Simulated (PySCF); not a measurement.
# C2HfN2 (Hf(CN)22+): the cost of one run

Computed with PySCF 2.14.0. Level: PBE0, Hf def2-SVP with ECP60, C def2-SVP, N def2-SVP; scalar-relativistic core potentials, no spin–orbit coupling.

1 further run of the same task is left out (for a known fault of the program).

## (1) Starting geometry

5 atoms, charge 2, spin multiplicity 1.

Bond lengths: Hf1–C2 2.185 Å, Hf1–C4 2.185 Å, C2–N3 1.170 Å, C4–N5 1.170 Å. Angles: C2–Hf1–C4 131.8°, Hf1–C2–N3 180.0°, Hf1–C4–N5 180.0°.

As a file:

```xyz
5
charge 2, multiplicity 1
Hf    0.00000    0.00000    0.00000
C     1.99440    0.00000    0.89250
N     3.06230    0.00000    1.37050
C    -1.99440    0.00000    0.89250
N    -3.06230    0.00000    1.37050
```

Formal oxidation states: Hf +4.

## (2) SCF at the start, singlet

run.py (the lines that set the calculation) reads:

```python
mol = gto.M(atom='''
Hf     0.00000     0.00000     0.00000
C      1.99440     0.00000     0.89250
N      3.06230     0.00000     1.37050
C     -1.99440     0.00000     0.89250
N     -3.06230     0.00000     1.37050''',
    basis={'Hf': 'def2-SVP', 'C': 'def2-SVP', 'N': 'def2-SVP'},
    ecp={'Hf': 'def2-SVP'},
    charge=2, spin=0)
mf = dft.RKS(mol, xc='PBE0')
mf.grids.atom_grid = (50, 194)
mf = mf.density_fit()  # fitting sets: Hf def2-universal-JKFIT, C def2-universal-JKFIT, N def2-universal-JKFIT
mf.conv_tol = 1e-08; mf.max_cycle = 55
mf.kernel(dm0)  # dm0: free metal ions and neutral atoms
```

The run is started by

```console
$ OMP_NUM_THREADS=2 python run.py
```

What time and memory should one allow on 2 threads of INTEL XEON PLATINUM 8581C at 2.10GHz (Emerald Rapids), shared host?

About 1.5 s, with a peak of 0.37 GiB.
